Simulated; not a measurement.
# Cu6Mo: what a guessed cell relaxes into, part 3 of 3

Where does this trial cell of Cu6Mo go when cell and atoms are let free?

DFT PBE, scalar-relativistic, plane waves, PAW. Earlier steps stand in the parts before.

## 4. Spin check on a coarse mesh

Contents of input.yaml:

```yaml
crystal:
  lattice:
    - [5.4861142556, 0.0, 0.0]
    - [0.0, 5.4861142556, 0.0]
    - [0.0, 0.0, 5.4861142556]
  atoms:
    - { symbol: Cu, position: [0.1983078064, 0.5, 0.5] }
    - { symbol: Cu, position: [0.5, 0.1983078064, 0.5] }
    - { symbol: Cu, position: [0.8016921936, 0.5, 0.5] }
    - { symbol: Cu, position: [0.5, 0.8016921936, 0.5] }
    - { symbol: Cu, position: [0.5, 0.5, 0.1983078064] }
    - { symbol: Cu, position: [0.5, 0.5, 0.8016921936] }
    - { symbol: Mo, position: [0.0, 0.0, 0.0], spin: 1.0 }
basis:
  ecutwfc: 420
kpoints:
  mp_grid: { grid: [4, 4, 4] }
hamiltonian:
  xc: pbe
scf:
  occupations: { method: gaussian, width: 0.1 }
  lower_state_search: "off"
output:
  forces: true
  stress: true
  eigenvalues: true
  populations: true
magnetization:
  spin_polarized: true
```

Command:

```sh
> dft run input.yaml --threads 1 --pin off --max-ram 2560MiB --backend cpu --events-out ev --progress --plain --runs-dir out
```

Output (excerpt; [...] marks lines left out):

```text
[...]
SCF converged after 14 iterations
Magnetization: 5.0759 μB (66.5379 up, 61.4621 down)
Absolute magnetization: 5.1397 μB (∫|ρ↑−ρ↓|, with the PAW one-centre terms)
Spin contamination: 0.0701 ħ² per cell (⟨S²⟩ above its minimum at these occupations)
[...]
Free energy (F): -44696.061628 eV
[...]
E sigma→0 (E₀):  -44696.053767 eV
Entropy (-TS):   -0.015723 eV (-2.246 meV/atom)
Fermi energy:    7.431621 eV
[...]
        0.000000       0.000000       2.171451
  P = ⅓ Tr σ = 2.1715 GPa (21.715 kbar)
--- Band table (eV; the first three rows and the last of 20) ---
[...]
--- Löwdin populations: 7 sites ---
  site symbol       q [e]    m [muB]
     0     Cu     18.9269     0.0051
     1     Cu     18.9269     0.0051
     2     Cu     18.9269     0.0051
     3     Cu     18.9269     0.0051
     4     Cu     18.9269     0.0051
     5     Cu     18.9269     0.0051
     6     Mo     13.7268     4.9763
  spilling = 0.005563 (of n_electrons = 128.000000)
```

Wall time 23 s (1 thread of Arm Neoverse V2, shared host); peak memory 0.57 GiB.

Per atom:

| atom | moment in the atom's sphere (μB) | Löwdin electrons |
| --- | --- | --- |
| Cu1 | 0.02 | 18.93 |
| Cu2 | 0.02 | 18.93 |
| Cu3 | 0.02 | 18.93 |
| Cu4 | 0.02 | 18.93 |
| Cu5 | 0.02 | 18.93 |
| Cu6 | 0.02 | 18.93 |
| Mo7 | 4.53 | 13.73 |

The Löwdin counts miss 0.71 of the 128 electrons, which the atomic orbitals do not span, so they are no charges.

The same cell is solved with trial moments on Mo. The largest site moment that stays is 4.53 μB and the cell's total 5.08 μB. The workflow keeps spin only above 0.25 μB on a site, so spin is kept from here on.

## 5. Final relaxation

The end of the coarse run is made exact in the group found at a tolerance of 0.06 Å and reduced to its primitive cell.

Edit input.yaml of step 4 so:

```diff
@@ -12,3 +12,3 @@
     - { symbol: Cu, position: [0.5, 0.5, 0.8016921936] }
-    - { symbol: Mo, position: [0.0, 0.0, 0.0], spin: 1.0 }
+    - { symbol: Mo, position: [0.0, 0.0, 0.0], spin: 4.99 }
 basis:
@@ -16,3 +16,3 @@
 kpoints:
-  mp_grid: { grid: [4, 4, 4] }
+  mp_grid: { grid: [8, 8, 8] }
 hamiltonian:
@@ -21,3 +21,2 @@
   occupations: { method: gaussian, width: 0.1 }
-  lower_state_search: "off"
 output:
@@ -29 +28,6 @@
   spin_polarized: true
+relax:
+  adjacent_minimum: "off"
+  f_tol: 0.01
+  max_steps: 80
+  cell: { stress_tol: 0.05 }
```

Command:

```sh
> dft run input.yaml --threads 1 --pin off --max-ram 2560MiB --backend cpu --events-out ev --progress --plain --runs-dir out
```

Output:

```text
Warning: RAYON_NUM_THREADS=1 ignored (pool sized by the plan → 1); use --threads N
[... 9 set-up lines as earlier in the session ...]
Crystal: 7 atoms, lattice volume = 165.118 Å³
Basis set: ecut = 420 eV, 3239 PW (Γ), exchange–correlation on 80×80×80 points (8 copies of the dense FFT grid, shifted against one another)
Bands: 80, of which v1, the nominal top of the filled ones, is band 64 counted from 1 (63 counted from 0)
[... 1 set-up line as earlier in the session ...]
Space group: Pm-3m (ITA 221), of the structure as read, at distance tolerance 5.5e-5 Å
Magnetic group: BNS 221.92 (UNI 1594), of the structure as read, at distance tolerance 5.5e-5 Å
k-points: 35 of 512
[... 5 set-up lines as earlier in the session ...]
Initial density: superposition of atomic densities (chi_scale 0.1, normalization cell)
Starting moments: Σ|m| = 4.99 μB on 1 of 7 sites
[... 2 set-up lines as earlier in the session ...]
SCF iter   1: F=—  HF=-44699.547088 eV  |F-HF|=—  |Δ(HF+E_count)|=         —  Δρ=7.52e-2 (↑7.25e-2 ↓7.52e-2)  dr2=2.22e1  dr2_m=2.45e-2  M=4.774 μB ∫|m|=4.991 μB  β_m=0.30  ethr=3.10e-3  ⟨swp⟩=5.5  Hψ=20801  notcnv=0  defer=43
Mixer restart at iter 1: flushing history
preconditioner: auto → none  [metal: Δε(μ)=0.009 eV  Ē_g=6.177 eV  σ=0.100 eV  W_gap=0.05  n_scr=56 (ndim 8)  ℏωp=24.5 eV  f_vac=0.203  D(μ)=4.93/eV (n_scr^D=32)  sad-step TF]
SCF iter   2: F=—  HF=-44696.970567 eV  |F-HF|=—  |Δ(HF+E_count)|=    2.58e0  Δρ=1.39e-2 (↑1.39e-2 ↓1.00e-2)  dr2=1.82e0  dr2_m=2.94e-2  M=4.631 μB ∫|m|=4.845 μB  β_m=0.30  ethr=3.10e-3  ⟨swp⟩=2.6  Hψ=11042  notcnv=0  defer=510
SCF iter   3: F=—  HF=-44696.364597 eV  |F-HF|=—  |Δ(HF+E_count)|=   6.06e-1  Δρ=1.59e-2 (↑1.55e-2 ↓1.59e-2)  dr2=1.32e0  dr2_m=4.18e-3  M=4.852 μB ∫|m|=5.097 μB  β_m=0.35  ethr=1.42e-3  ⟨swp⟩=2.6  Hψ=9462  notcnv=0  defer=536
SCF iter   4: F=—  HF=-44696.074353 eV  |F-HF|=—  |Δ(HF+E_count)|=   2.90e-1  Δρ=3.50e-3 (↑3.46e-3 ↓3.50e-3)  dr2=7.74e-2  dr2_m=7.20e-4  M=4.789 μB ∫|m|=5.063 μB  β_m=0.38  ethr=1.03e-3  ⟨swp⟩=2.0  Hψ=6600  notcnv=0  defer=536
SCF iter   5: F=—  HF=-44696.033514 eV  |F-HF|=—  |Δ(HF+E_count)|=         —  Δρ=2.05e-3 (↑2.05e-3 ↓1.92e-3)  dr2=8.71e-3  dr2_m=3.64e-4  M=4.820 μB ∫|m|=5.114 μB  β_m=0.38  ethr=6.05e-5  ⟨swp⟩=2.0  Hψ=9081  notcnv=0  defer=537
Mixer restart at iter 5: flushing history
SCF iter   6: F=—  HF=-44696.043024 eV  |F-HF|=—  |Δ(HF+E_count)|=   9.51e-3  Δρ=8.99e-4 (↑8.99e-4 ↓7.05e-4)  dr2=3.42e-3  dr2_m=2.88e-4  M=4.830 μB ∫|m|=5.131 μB  β_m=0.43  ethr=6.80e-6  ⟨swp⟩=2.0  Hψ=8065  notcnv=0  defer=537
SCF iter   7: F=—  HF=-44696.049766 eV  |F-HF|=—  |Δ(HF+E_count)|=   6.74e-3  Δρ=2.04e-3 (↑2.04e-3 ↓1.99e-3)  dr2=1.69e-2  dr2_m=4.67e-5  M=4.814 μB ∫|m|=5.120 μB  β_m=0.08  ethr=2.67e-6  ⟨swp⟩=2.0  Hψ=9657  notcnv=0  defer=537  recentre
SCF iter   8: F=—  HF=-44696.045855 eV  |F-HF|=—  |Δ(HF+E_count)|=   3.91e-3  Δρ=7.61e-4 (↑7.61e-4 ↓5.81e-4)  dr2=8.22e-4  dr2_m=1.49e-4  M=4.826 μB ∫|m|=5.131 μB  β_m=0.16  ethr=2.67e-6  ⟨swp⟩=2.0  Hψ=8376  notcnv=0  defer=537
SCF iter   9: F=—  HF=-44696.050873 eV  |F-HF|=—  |Δ(HF+E_count)|=   5.02e-3  Δρ=3.12e-4 (↑3.12e-4 ↓2.04e-4)  dr2=1.89e-4  dr2_m=2.72e-5  M=4.827 μB ∫|m|=5.140 μB  β_m=0.28  ethr=6.42e-7  ⟨swp⟩=2.0  Hψ=10095  notcnv=0  defer=537
SCF iter  10: F=—  HF=-44696.051583 eV  |F-HF|=—  |Δ(HF+E_count)|=   7.11e-4  Δρ=4.24e-5 (↑4.24e-5 ↓2.08e-5)  dr2=2.24e-6  dr2_m=9.86e-7  M=4.825 μB ∫|m|=5.144 μB  β_m=0.41  ethr=1.48e-7  ⟨swp⟩=2.0  Hψ=10096  notcnv=0  defer=537
SCF iter  11: F=—  HF=-44696.051379 eV  |F-HF|=—  |Δ(HF+E_count)|=   2.04e-4  Δρ=2.44e-5 (↑2.44e-5 ↓1.44e-5)  dr2=3.84e-7  dr2_m=4.51e-7  M=4.825 μB ∫|m|=5.145 μB  β_m=0.59  ethr=1.75e-9  ⟨swp⟩=2.0  Hψ=8237  notcnv=0  defer=537
SCF iter  12: F=—  HF=-44696.051380 eV  |F-HF|=—  |Δ(HF+E_count)|=   1.04e-6  Δρ=1.08e-5 (↑6.52e-6 ↓1.08e-5)  dr2=1.88e-7  dr2_m=1.00e-7  M=4.825 μB ∫|m|=5.145 μB  β_m=0.59  ethr=3.00e-10  ⟨swp⟩=2.0  Hψ=8485  notcnv=0  defer=537
SCF iter  13: F=-44696.051381 eV  HF=-44696.051381 eV  |F-HF|=1.09e-10  |Δ(HF+E_count)|=   1.46e-7  Δρ=4.84e-6 (↑1.89e-6 ↓4.84e-6)  dr2=2.40e-8  dr2_m=1.23e-8  M=4.825 μB ∫|m|=5.146 μB  ethr=7.81e-11  ⟨swp⟩=7.7  Hψ=24429  notcnv=0
SCF 1 converged in 13 iterations: F = -44696.051381 eV  dr2 = 2.40e-8
relax step   1: F+E_penalty+E_count = -44696.05138056 eV  Δ(F+E_penalty+E_count) = +0.000e0 eV  max|allowed force component| = 4.585e-2 eV/Å  Δτ_max = 0.0000 Å  P = +2.229 GPa  Ω = 165.118 Å³  (13 SCF iters, dr2 threshold 1.00e-7 eV, accepted)
[... 16 lines left out ...]
relax step   2: F+E_penalty+E_count = -44696.08516649 eV  Δ(F+E_penalty+E_count) = -3.379e-2 eV  max|allowed force component| = 3.244e-4 eV/Å  Δτ_max = 0.0031 Å  P = +1.389 GPa  Ω = 168.179 Å³  energy of the carried Pulay correction = -1.054e-3 eV  (8 SCF iters, dr2 threshold 7.00e-7 eV, accepted)
[... 13 lines left out ...]
relax step   3: F+E_penalty+E_count = -44696.10686319 eV  Δ(F+E_penalty+E_count) = -2.170e-2 eV  max|allowed force component| = 5.242e-2 eV/Å  Δτ_max = 0.0019 Å  P = +0.072 GPa  Ω = 173.391 Å³  energy of the carried Pulay correction = -2.804e-3 eV  (8 SCF iters, dr2 threshold 7.00e-7 eV, accepted)
[... 11 lines left out ...]
relax step   4: F+E_penalty+E_count = -44696.10699917 eV  Δ(F+E_penalty+E_count) = -1.360e-4 eV  max|allowed force component| = 3.400e-2 eV/Å  Δτ_max = 0.0028 Å  P = +0.021 GPa  Ω = 173.875 Å³  energy of the carried Pulay correction = -2.964e-3 eV  (7 SCF iters, dr2 threshold 1.72e-7 eV, accepted)
[... 9 lines left out ...]
relax step   5: F+E_penalty+E_count = -44696.10710536 eV  Δ(F+E_penalty+E_count) = -1.062e-4 eV  max|allowed force component| = 2.480e-4 eV/Å  Δτ_max = 0.0010 Å  P = +0.000 GPa  Ω = 173.866 Å³  energy of the carried Pulay correction = -2.961e-3 eV  (5 SCF iters, dr2 threshold 7.23e-8 eV, accepted)
[... 19 lines left out ...]
relax step   6: F+E_penalty+E_count = -44696.10970995 eV  Δ(F+E_penalty+E_count) = -2.605e-3 eV  max|allowed force component| = 2.290e-5 eV/Å  Δτ_max = 0.0000 Å  P = -0.012 GPa  Ω = 173.866 Å³  stress off target by 1.24e-2 GPa  SCF on the basis re-selected at this cell (its energy is not comparable with the rows above)  (15 SCF iters)
basis re-selected at this cell: Δ(F+E_penalty+E_count) = -2.605e-3 eV, ΔP = -0.013 GPa vs the last step (what re-selecting the basis moved, of the pressure what is left beyond the Pulay correction that the steps carried, after the strain that the cell walked since its last selection, with what the two solves' SCF thresholds leave and, on support functions, any second-order correction that the steps lacked; it is no measure of the basis error at this ecutwfc). This SCF's stress stands 1.24e-2 GPa from its target on what of the cell is left free (relax.cell.stress_tol is 5.00e-2 GPa) and its largest allowed force component is 2.29e-5 eV/Å (relax.f_tol is 1.00e-2 eV/Å): within both
SCF converged after 15 iterations
Magnetization: 4.8690 μB (66.4345 up, 61.5655 down)
Absolute magnetization: 5.2135 μB (∫|ρ↑−ρ↓|, with the PAW one-centre terms)
Spin contamination: 0.2565 ħ² per cell (⟨S²⟩ above its minimum at these occupations)
Per-site moments (μB) at R_I (Å): [(-0.004657290915247712, 0.9189262704393685), (-0.004657290915247796, 0.9189262704393685), (-0.004657290915247713, 0.9189262704393685), (-0.00465729091524774, 0.9189262704393685), (-0.004657290915248032, 0.9189262704393685), (-0.004657290915247936, 0.9189262704393685), (4.60072057139123, 1.6915684356421121)]
Free energy (F): -44696.109710 eV
Harris-Foulkes:  -44696.109710 eV  (|F-HF|=2.76e-10)
Internal energy: -44696.096285 eV  (E = F + TS)
E sigma→0 (E₀):  -44696.102998 eV
Entropy (-TS):   -0.013425 eV (-1.918 meV/atom)
Fermi energy:    6.659464 eV
--- Per-component energies (eV) ---
  E_band       = -3489.620355
  E_kinetic    = 2237.684545
  E_local      = -41379.269808  (includes V_loc(G=0)·N_el)
  E_nonlocal   = 2509.520371
  E_hartree    = 18469.504719
  E_xc         = -707.241978
  E_vxc        = -903.553648  (∫ρ·V_xc dr)
  E_paw        = -13200.002199  (= ΣΔE_a)
  E_vpaw       = -2893.012095  (= ΣTr[D̂ρ^β])
  E_aug_tail   = 0.001708  (compensation charges beyond the density's cutoff)
  E_ewald      = -12626.293644
  E_smearing   = -0.013425  (= −TS)
  E_closure    = 0.000000  (closes the sum)
  Σ components = -44696.109710   (vs F -44696.109710, Δ=0.00e0)
--- Forces (eV/Å), atoms counted from 1 ---
  atom   1  Cu     0.00002290     0.00000000    -0.00000000
  atom   2  Cu    -0.00000000     0.00002290     0.00000000
  atom   3  Cu    -0.00002290    -0.00000000     0.00000000
  atom   4  Cu     0.00000000    -0.00002290    -0.00000000
  atom   5  Cu     0.00000000     0.00000000     0.00002290
  atom   6  Cu    -0.00000000    -0.00000000    -0.00002290
  atom   7  Mo     0.00000000    -0.00000000    -0.00000000
  max |Σ_I F_I| component: 1.01e-17 eV/Å
--- Stress (GPa, compression-positive) ---
       -0.012386      -0.000000       0.000000
       -0.000000      -0.012386       0.000000
        0.000000       0.000000      -0.012386
  P = ⅓ Tr σ = -0.0124 GPa (-0.124 kbar)
--- Band table (eV; the first three rows and the last of 70) ---
  k-point 0 ↑: bands = ["-105.4513", "-105.4316", "-105.4316", "-105.4229", "-105.4229", "-105.4229", "-63.0765", "-62.9671", "-62.9671", "-62.8904", "-62.8904", "-62.8904", "-62.7843", "-62.7843", "-62.7843", "-62.7547", "-62.7547", "-62.7547", "-62.7524", "-62.7524", "-62.7524", "-62.7126", "-62.7126", "-62.7126", "-54.8611", "-29.1088", "-29.1088", "-29.1088", "-0.1867", "2.5806", "2.9480", "2.9480", "2.9480", "3.5277", "3.5277", "3.5277", "3.6210", "3.6210", "3.7978", "3.7978", "3.8347", "3.9841", "3.9841", "3.9841", "4.6485", "4.6485", "4.6485", "4.6799", "4.6799", "4.6799", "4.7424", "4.7424", "4.7424", "5.0856", "5.0856", "5.3341", "5.5149", "5.5149", "5.6907", "5.6907", "5.6907", "5.7933", "5.7933", "5.7933", "6.1318", "6.6480", "6.6480", "6.6480", "7.4035", "7.4035", "9.5526", "12.0446", "12.0446", "12.0446", "12.0936", "12.0936", "12.0936", "12.6823", "12.6823", "12.6823"]
[... 3 lines left out ...]
--- Relaxed structure (5 steps of the walk, 5 accepted, 1 SCFs on fresh bases) ---
  F+E_penalty+E_count = -44696.10970995 eV   max|allowed force component| = 2.290e-5 eV/Å   (the final SCF, on the basis selected at the relaxed cell)
  cell:  # Å, volume = 173.8662 Å³
    - [5.581338340007995, 7.387746896047912e-34, -1.9234222231054814e-34]
    - [6.103793599789755e-34, 5.581338340007995, -3.209883240645393e-35]
    - [2.5077212817542132e-37, -3.209883240645393e-35, 5.581338340007995]
  atoms:
    - { symbol: Cu, position: [0.19956683449751164, 0.5, 0.5] }
    - { symbol: Cu, position: [0.5, 0.19956683449751164, 0.5] }
    - { symbol: Cu, position: [0.8004331655024883, 0.5, 0.5] }
    - { symbol: Cu, position: [0.5, 0.8004331655024883, 0.5] }
    - { symbol: Cu, position: [0.5, 0.5, 0.19956683449751164] }
    - { symbol: Cu, position: [0.5, 0.5, 0.8004331655024883] }
    - { symbol: Mo, position: [-5.646474623917482e-20, -5.64647462391747e-20, -2.2585898495669858e-20] }
--- Löwdin populations: 7 sites ---
  site symbol       q [e]    m [muB]
     0     Cu     18.9440    -0.0426
     1     Cu     18.9440    -0.0426
     2     Cu     18.9440    -0.0426
     3     Cu     18.9440    -0.0426
     4     Cu     18.9440    -0.0426
     5     Cu     18.9440    -0.0426
     6     Mo     13.6794     5.0580
  spilling = 0.005131 (of n_electrons = 128.000000)
```

It took 6.8 min on 1 thread of Arm Neoverse V2, shared host; peak memory 0.92 GiB.

The steps of the relaxation:

```
step  E - E(step 1) (eV/cell)  largest force component (eV/Å)  pressure (GPa)  volume (Å³)
   1                   0.0000                          0.0458            2.23       165.12
   2                  -0.0338                          0.0003            1.39       168.18
   3                  -0.0555                          0.0524            0.07       173.39
   4                  -0.0556                          0.0340            0.02       173.87
   5                  -0.0557                          0.0002            0.00       173.87
   6                  -0.0583                          0.0000           -0.01       173.87
```

Step 1 is the start. Step 6 repeats the geometry before it on a plane-wave basis chosen anew for that cell, so its energy need not be comparable with the rows above.

|  | before | after | change |
| --- | --- | --- | --- |
| a (Å) | 5.486 | 5.581 | +1.7 % |
| b (Å) | 5.486 | 5.581 | +1.7 % |
| c (Å) | 5.486 | 5.581 | +1.7 % |
| volume (Å³/atom) | 23.59 | 24.84 | +5.3 % |
| shortest distance (Å) | 2.176 | 2.228 | +2.4 % |
| space group (0.01 Å) | Pm-3m | Pm-3m | same |

The run keeps the 48 symmetry operations of the start, so it could not have lowered the symmetry.

Per atom:

| atom | moment in the atom's sphere (μB) | Löwdin electrons |
| --- | --- | --- |
| Cu1 | 0.00 | 18.94 |
| Cu2 | 0.00 | 18.94 |
| Cu3 | 0.00 | 18.94 |
| Cu4 | 0.00 | 18.94 |
| Cu5 | 0.00 | 18.94 |
| Cu6 | 0.00 | 18.94 |
| Mo7 | 4.60 | 13.68 |

The Löwdin counts miss 0.66 of the 128 electrons, which the atomic orbitals do not span, so they are no charges.

## 6. Summary of results

What follows sums up all 3 parts. Changes of volume or cell count from the first structure of part 1.

| quantity | value |
| --- | --- |
| symmetry at the end (tolerance 0.05 Å) | space group Pm-3m (No. 221) |
| conventional cell | a = 5.581 Å, b = 5.581 Å, c = 5.581 Å, α = 90.00°, β = 90.00°, γ = 90.00° |
| volume | 24.84 Å³/atom |
| energy over the elements | +1.57 eV/atom |
| gap on the mesh | none (metal) |
| total moment | 4.87 μB/cell |

**Reading.** The space group Pm-3m (No. 221) is kept, and the volume per atom grows by 60.4 % from the first guess. With a positive formation energy it can't be a ground state. No finished test with a distortion of lower symmetry is shown, so the end may be a saddle point. Other magnetic orders were not searched.
